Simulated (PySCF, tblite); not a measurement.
# C5H7FNPSi: geometry, infrared bands and NMR shifts

What infrared bands and NMR shifts should C5H7FNPSi (`Cc1cpc([SiH3])c(F)n1`) show?

Computed with tblite 0.8.0 and PySCF 2.14.0, with density-fitted response routines of our own, on a single molecule in the gas phase. Atoms count from 0, in the outputs and in this text.

## Step 1: The molecule as given

16 atoms, charge 0, multiplicity 1; geometry from: force field or distance geometry start.

Bonds of the start (Å): C0–C1 1.49, C1–C2 1.40, C2–P3 1.82, P3–C4 1.85, C4–Si5 1.82, C4–C6 1.40, C6–F7 1.35, C6–N8 1.36, N8–C1 1.36, C0–H9 1.10, C0–H10 1.10, C0–H11 1.10, C2–H12 1.09, Si5–H13 1.49, Si5–H14 1.48, Si5–H15 1.48.

## Step 2: Optimising the geometry with GFN2-xTB

Job settings and geometry (Å):

```
{"job": {"kind": "relax", "xc": "GFN2-xTB", "basis": "xTB"}, "charge": 0, "multiplicity": 1}
C     -2.887100     0.896400    -0.054500
C     -1.507200     0.326700    -0.028600
C     -1.371900    -1.067900     0.057000
P      0.244900    -1.909600     0.101900
C      1.349300    -0.422800     0.026500
Si     3.145100    -0.747200     0.035600
C      0.810200     0.864200    -0.048200
F      1.680500     1.896900    -0.089500
N     -0.492900     1.236500    -0.062400
H     -2.869000     1.991200    -0.105500
H     -3.445100     0.619000     0.851400
H     -3.439700     0.525500    -0.928800
H     -2.270500    -1.692100     0.093200
H      3.682600    -0.680400     1.423400
H      3.482000    -2.078400    -0.511100
H      3.881100     0.250900    -0.771800
```

On the command line:

```bash
$ OMP_NUM_THREADS=1 python probes_run.py task.json out
```

One launch serves the whole session: the jobs run in the order shown.

Output:

```text
step      E/eV     max force
  0    -711.30679    3.182
  1    -711.65155    1.580
  2    -711.73435    0.700
  3    -711.76057    0.485
  4    -711.78251    0.316
  5    -711.78840    0.231
  6    -711.79388    0.184
  7    -711.79603    0.122
  8    -711.79771    0.095
  9    -711.79904    0.092
 10    -711.80088    0.125
 11    -711.80292    0.137
 12    -711.80467    0.123
 13    -711.80556    0.072
 14    -711.80594    0.055
 15    -711.80617    0.045
 16    -711.80636    0.036
 17    -711.80653    0.032
 18    -711.80669    0.035
 19    -711.80683    0.027
 20    -711.80695    0.026
 21    -711.80708    0.032
 22    -711.80722    0.035
 23    -711.80737    0.031
 24    -711.80753    0.038
 25    -711.80769    0.042
 26    -711.80790    0.047
 27    -711.80821    0.056
 28    -711.80860    0.053
 29    -711.80903    0.051
 30    -711.80939    0.048
 31    -711.80966    0.036
 32    -711.80982    0.026
 33    -711.80991    0.024
 34    -711.81000    0.026
 35    -711.81013    0.039
 36    -711.81033    0.046
 37    -711.81058    0.049
 38    -711.81087    0.052
 39    -711.81125    0.070
 40    -711.81180    0.084
 41    -711.81254    0.096
 42    -711.81328    0.074
 43    -711.81385    0.061
 44    -711.81433    0.058
 45    -711.81493    0.070
 46    -711.81575    0.091
 47    -711.81651    0.057
 48    -711.81634    0.110
 49    -711.81720    0.055
 50    -711.81747    0.051
 51    -711.81837    0.047
 52    -711.81913    0.072
 53    -711.81979    0.075
 54    -711.82020    0.057
 55    -711.82062    0.038
 56    -711.82093    0.038
 57    -711.82113    0.033
 58    -711.82130    0.038
 59    -711.82150    0.031
 60    -711.82168    0.031
 61    -711.82179    0.027
 62    -711.82190    0.021
 63    -711.82197    0.018
 64    -711.82202    0.017
 65    -711.82205    0.015
 66    -711.82207    0.015
 67    -711.82209    0.017
 68    -711.82211    0.016
 69    -711.82214    0.011
 70    -711.82216    0.010
 71    -711.82217    0.009
```

Along the way: (not every step is listed)

| step | energy from step 0 (eV) | largest force (eV/Å) |
| --- | --- | --- |
| 0 | 0.0000 | 3.1823 |
| 1 | -0.3448 | 1.5802 |
| 2 | -0.4276 | 0.6997 |
| 3 | -0.4538 | 0.4854 |
| 4 | -0.4757 | 0.3158 |
| 5 | -0.4816 | 0.2310 |
| 6 | -0.4871 | 0.1840 |
| 7 | -0.4892 | 0.1220 |
| 8 | -0.4909 | 0.0946 |
| 13 | -0.4988 | 0.0715 |
| 18 | -0.4999 | 0.0354 |
| 23 | -0.5006 | 0.0313 |
| 28 | -0.5018 | 0.0535 |
| 33 | -0.5031 | 0.0239 |
| 38 | -0.5041 | 0.0515 |
| 43 | -0.5071 | 0.0614 |
| 48 | -0.5095 | 0.1098 |
| 53 | -0.5130 | 0.0748 |
| 58 | -0.5145 | 0.0378 |
| 63 | -0.5152 | 0.0180 |
| 66 | -0.5153 | 0.0153 |
| 67 | -0.5153 | 0.0167 |
| 68 | -0.5153 | 0.0156 |
| 69 | -0.5154 | 0.0114 |
| 70 | -0.5154 | 0.0104 |
| 71 | -0.5154 | 0.0093 |

Distances of close pairs at the start and the end, largest changes first:

```
   bond  before (Å)  after (Å)  change (Å)
  P3–C4       1.854      1.742      -0.111
  C2–P3       1.823      1.733      -0.090
 C4–Si5       1.825      1.894      +0.069
  C6–N8       1.355      1.308      -0.048
  C1–N8       1.363      1.326      -0.037
Si5–H13       1.490      1.462      -0.028
  C1–C2       1.404      1.386      -0.018
  C4–C6       1.397      1.380      -0.018
```

The next job starts from the end point, and lists it.

## Step 3: Harmonic vibrations with GFN2-xTB

Job settings and geometry (Å):

```
{"job": {"kind": "ir", "xc": "GFN2-xTB", "basis": "xTB"}, "charge": 0, "multiplicity": 1}
C     -2.853950     0.918509    -0.025010
C     -1.483545     0.314016    -0.011565
C     -1.321722    -1.060408    -0.083215
P      0.209016    -1.873220    -0.093011
C      1.289548    -0.510626     0.013354
Si     3.173131    -0.711592     0.017837
C      0.761260     0.761839     0.085462
F      1.660094     1.772640     0.179218
N     -0.479218     1.175400     0.075279
H     -2.769051     2.000369    -0.058772
H     -3.400332     0.631572     0.872278
H     -3.415050     0.568239    -0.889250
H     -2.209136    -1.677930    -0.142110
H      3.691509    -0.173367     1.274029
H      3.432922    -2.147125    -0.096149
H      3.706925     0.020627    -1.129786
```

Output:

```text
mode    cm-1     km/mol
  1      47.0      0.64
  2      65.5      1.31
  3      93.0      0.15
  4     135.3      2.57
  5     178.2      0.07
  6     216.3      0.01
  7     265.3      3.63
  8     280.6      3.87
  9     322.6      2.52
 10     407.8      8.62
 11     457.8      5.20
 12     530.8     19.52
 13     531.8     12.75
 14     564.4     48.13
 15     574.4     27.42
 16     612.2     14.60
 17     664.2     50.91
 18     762.2    163.87
 19     766.5    143.81
 20     782.0    496.25
 21     803.5      1.76
 22     870.4     24.46
 23     992.8      9.54
 24    1006.4     15.83
 25    1017.7     12.87
 26    1042.0    140.12
 27    1049.4     30.81
 28    1176.2     24.39
 29    1279.1    104.37
 30    1360.3      7.23
 31    1389.2     20.93
 32    1446.8     91.74
 33    1465.3     10.69
 34    1478.4     51.63
 35    1550.5    249.09
 36    2269.8    188.67
 37    2279.4    302.34
 38    2284.1    315.21
 39    3013.0     16.06
 40    3025.7     11.84
 41    3044.9     11.40
 42    3067.0      7.19
```

The strongest bands and the atoms that carry them (share of the mass-weighted mode):

```
cm⁻¹  km/mol                               atoms
 762   163.9        H14 58 %, H13 20 %, H15 19 %
 766   143.8                  H15 48 %, H13 46 %
 782   496.2        H14 35 %, H15 28 %, H13 27 %
1042   140.1           C4 28 %, N8 20 %, C6 16 %
1550   249.1  C6 40 %, C1 23 %, C2 13 %, C4 13 %
2270   188.7                            H14 93 %
2279   302.3                            H15 93 %
2284   315.2                            H13 95 %
```

## Step 4: Shielding tensors: PBE0/pcSseg-1

Settings changed since step 3:

```diff
@@ -1,2 +1,2 @@
-{"job": {"kind": "ir", "xc": "GFN2-xTB", "basis": "xTB"}, "charge": 0, "multiplicity": 1}
+{"job": {"kind": "nmr", "xc": "PBE0", "basis": "pcSseg-1"}, "charge": 0, "multiplicity": 1}
 C     -2.853950     0.918509    -0.025010
```

With the program's defaults for keys left out, this is: GIAO PBE0/pcSseg-1 NMR shielding, non-relativistic, gas phase.

Output:

```text
coarse grid: 15168 points
cycle   1  E = -979.3420493312  dE =  1.384e+00  |g| = 6.025e-01  |ddm| = 4.018e+00
cycle   2  E = -979.2907834029  dE =  5.127e-02  |g| = 8.115e-01  |ddm| = 1.011e+00
cycle   3  E = -979.4146755349  dE = -1.239e-01  |g| = 7.101e-02  |ddm| = 6.075e-01
cycle   4  E = -979.4151301593  dE = -4.546e-04  |g| = 5.318e-02  |ddm| = 1.103e-01
cycle   5  E = -979.4158423664  dE = -7.122e-04  |g| = 1.489e-02  |ddm| = 6.183e-02
cycle   6  E = -979.4158990117  dE = -5.665e-05  |g| = 3.433e-03  |ddm| = 1.699e-02
cycle   7  E = -979.4159018839  dE = -2.872e-06  |g| = 9.264e-04  |ddm| = 4.041e-03
final grid: 140096 points
cycle   8  E = -979.4733738708  dE = -3.128e-05  |g| = 8.821e-03  |ddm| = 3.143e-02
cycle   9  E = -979.4733451007  dE =  2.877e-05  |g| = 1.405e-02  |ddm| = 2.201e-02
cycle  10  E = -979.4733924186  dE = -4.732e-05  |g| = 1.484e-03  |ddm| = 1.542e-02
cycle  11  E = -979.4733929246  dE = -5.060e-07  |g| = 4.887e-04  |ddm| = 1.898e-03
cycle  12  E = -979.4733929764  dE = -5.181e-08  |g| = 1.703e-04  |ddm| = 5.765e-04
cycle  13  E = -979.4733929824  dE = -6.035e-09  |g| = 4.643e-05  |ddm| = 1.750e-04
cycle  14  E = -979.4733929829  dE = -4.843e-10  |g| = 2.388e-05  |ddm| = 7.102e-05
converged SCF energy = -979.4733929829

GIAO shielding tensors (ppm)
atom      isotropic    diamagn.    paramagn.     s11        s22        s33       span
  0 C      157.536     248.077     -90.541    129.119    153.099    190.390     61.271
  1 C       15.732     255.999    -240.267    -79.080    -12.869    139.145    218.226
  2 C       33.233     265.674    -232.440   -132.202     53.613    178.290    310.492
  3 P      -12.142     968.827    -980.969   -389.677   -115.830    469.080    858.757
  4 C       46.790     272.390    -225.600    -81.434     28.604    193.200    274.634
  5 Si     423.235     879.628    -456.394    399.835    415.742    454.128     54.293
  6 C       11.389     250.461    -239.072    -87.820     55.468     66.518    154.339
  7 F      200.327     476.291    -275.964     94.040    211.654    295.286    201.246
  8 N      -50.149     339.387    -389.536   -289.398    -98.836    237.788    527.187
  9 H       29.020      28.925       0.096     23.934     28.628     34.499     10.565
 10 H       28.705      28.064       0.641     24.819     27.480     33.817      8.999
 11 H       28.864      28.302       0.562     24.544     28.108     33.939      9.395
 12 H       22.998      32.972      -9.975     18.590     21.309     29.094     10.504
 13 H       26.870      28.021      -1.151     23.136     25.492     31.982      8.846
 14 H       27.174      28.270      -1.096     23.303     26.465     31.754      8.451
 15 H       26.883      28.049      -1.166     23.091     25.592     31.967      8.876
```

It took 1.8 min on 1 thread, shared host.

The references, computed at this level on geometries of the same kind, shield at (ppm): 1H TMS 31.72, 13C TMS 186.9, 29Si TMS 349.2, 19F CFCl3 170.9, 15N NH3 267.7, 31P H3PO4 318.4. Their shielding less the atom's gives the shift. The references are single molecules in the gas phase, so shifts against H2O, NH3 or PH3 are not on the usual liquid scales. Atoms listed in one row are averaged.

```csv
atoms,environment,σ (ppm),δ (ppm),δ scaled to CDCl3
C6,aromatic carbon bearing fluorine,11.4,175.5,169.4
C1,substituted aromatic carbon next to a ring nitrogen,15.7,171.2,165.2
C2,aromatic CH,33.2,153.7,148.1
C4,substituted aromatic carbon,46.8,140.1,134.9
C0,methyl carbon on an aromatic ring,157.5,29.4,26.8
H12,hydrogen on an aromatic CH,23.00,8.72,8.33
"H13, H14, H15",hydrogen on a silicon bonded to C,26.98,4.74,–
"H9, H10, H11",hydrogen on a methyl carbon on an aromatic ring,28.86,2.85,2.80
P3,"phosphorus bonded to 2 C, in a 6-membered ring",-12.1,330.5,–
Si5,"silicon bonded to C, 3 H",423.2,-74.1,–
F7,aryl fluorine,200.3,-29.4,–
N8,pyridine-type ring nitrogen,-50.1,317.9,–
```

The scaled column applies a straight-line fit of computed shieldings to shifts measured in CDCl3, and one for carbons that bear F (root-mean-square error 0.16 ppm for H, 1.9 ppm for C).

Charges from the same density, by scheme (e):

| atoms | Mulliken | IAO | Hirshfeld | ESP fit |
| --- | --- | --- | --- | --- |
| C0 | -0.17 | -0.44 | -0.12 | -0.42 |
| C1 | 0.01 | 0.18 | 0.09 | 0.50 |
| C2 | -0.41 | -0.43 | -0.13 | -0.26 |
| P3 | 0.58 | 0.46 | 0.15 | -0.04 |
| C4 | -0.85 | -0.57 | -0.18 | -0.23 |
| Si5 | 0.61 | 0.62 | 0.29 | 0.44 |
| C6 | 0.61 | 0.43 | 0.15 | 0.61 |
| F7 | -0.27 | -0.27 | -0.07 | -0.24 |
| N8 | -0.43 | -0.29 | -0.16 | -0.59 |

Mayer bond orders: C0–C1 1.04, C1–C2 1.34, C2–P3 1.34, P3–C4 1.28, C4–Si5 0.81, C4–C6 1.38, C6–F7 0.96, C6–N8 1.50, N8–C1 1.48.

Ring of atoms C1, C2, P3, C4, C6, N8: NICS(0) -7.0, NICS(1) -10.2, NICS(1)zz -23.9 ppm.

Orbitals, density, ELF and potential are computed afterwards from the orbital file.

Frontier orbitals at PBE0/pcSseg-1, with the share of their density that lies nearest to each atom:

```csv
orbital,energy (eV),lies on
HOMO,-7.88,"C2, C4 about 23 % each; C1, C6 about 15 % each; F7 7 %"
LUMO,-2.29,P3 46 %; N8 14 %; C4 14 %
```

ELF in a plane through or near 12 of the atoms.

Ten even steps from '0' (0.00) to '9' (1.00):
```
0000000000000000000000000000
0000000000000000000000000000
0000000000000000000000000000
0000000000233100000000000000
0000000003677203410022000000
0000000016748128850799500000
0000000006867169960999810000
0000123200241357632899400000
0000232122364273856536200000
0001214518588447529374300000
0001218729345204517556300000
0003782148578436882133100000
0017999832683283752000000000
0029999910518787599700000000
0007999601853254799920000000
0000575003999940299810000000
0000000003999930036200000000
0000000001788710000000000000
0000000000011100000000000000
0000000000000000000000000000
```
The map spans 12.8 Å across and 9.3 Å up, centred on the molecule. Atoms in the plane (x, y in Å): C0 (3.0, 0.4), C1 (1.5, 0.0), C2 (1.1, -1.3), P3 (-0.6, -1.8), C4 (-1.4, -0.3), Si5 (-3.3, -0.1), C6 (-0.6, 0.9), F7 (-1.3, 2.1), N8 (0.7, 1.1), H9 (3.1, 1.4), H12 (1.8, -2.1), H14 (-3.8, -1.5).

log10 of the density (e/Å³) in the same plane.

Ten even steps from '0' (-4.0) to '9' (1.8):
```
0000000000000000000000000000
0000000000000000000000000000
0000000002333200000000000000
0000000123454322211111000000
0000111235666433332232210000
0011222346897555544454321000
0012334446887667654566432000
0123455545678779765676532100
0123456555679777766776542100
0124558866777667787797543100
0134569966896656776666543100
0134566666776666776555432100
0134566655667667975444321000
0124566544669977776533210000
0123455444568766676532100000
0012333334566654555431000000
0001222223455543333310000000
0000011122344432222100000000
0000000001222221100000000000
0000000001111110000000000000
```
The map spans 12.8 Å across and 9.3 Å up, centred on the molecule. Atoms in the plane (x, y in Å): C0 (3.0, 0.4), C1 (1.5, 0.0), C2 (1.1, -1.3), P3 (-0.6, -1.8), C4 (-1.4, -0.3), Si5 (-3.3, -0.1), C6 (-0.6, 0.9), F7 (-1.3, 2.1), N8 (0.7, 1.1), H9 (3.1, 1.4), H12 (1.8, -2.1), H14 (-3.8, -1.5).

On the surface of density 0.002 e/bohr³ the electrostatic potential runs from -1.42 V near N8 to 1.19 V near H12.

## Step 5: Results

| quantity | value |
| --- | --- |
| strongest single infrared mode (GFN2-xTB) | 782 cm⁻¹, 496 km/mol |
| zero-point energy (GFN2-xTB) | 64.6 kcal/mol |
| 13C shifts against TMS (PBE0/pcSseg-1) | 175.5, 171.2, 153.7, 140.1, 29.4 ppm |
| 1H shifts against TMS (PBE0/pcSseg-1) | 8.72, 4.74, 2.85 ppm |
| 31P shifts against H3PO4 (PBE0/pcSseg-1) | 330.5 ppm |
| 29Si shifts against TMS (PBE0/pcSseg-1) | -74.1 ppm |
| 19F shifts against CFCl3 (PBE0/pcSseg-1) | -29.4 ppm |
| 15N shifts against NH3 (PBE0/pcSseg-1) | 317.9 ppm |
| surface potential, least and greatest | -1.42 V and 1.19 V |

Relaxing lowered the energy by 0.515 eV in 71 steps; the bonded pair that moved most is P3–C4, from 1.854 to 1.742 Å. No mode is imaginary among the 42: a minimum at this level. The strongest single mode, at 782 cm⁻¹, has its largest shares on H14, H15 and H13 (the list is cut at 3 atoms). Unscaled tight-binding wavenumbers are off by several per cent, some by more. Its intensities can rank the bands wrongly. At PBE0/pcSseg-1: The widest tensor belongs to P3: span 859 ppm, with a paramagnetic part of -981 ppm. NICS(1)zz of -24 ppm above the planar ring from C1 marks a diatropic (aromatic) ring current. By nearest atom (PBE0/pcSseg-1), the HOMO sits on C2, C4 about 23 % each; C1, C6 about 15 % each and the LUMO on P3 46 %; N8 14 %.
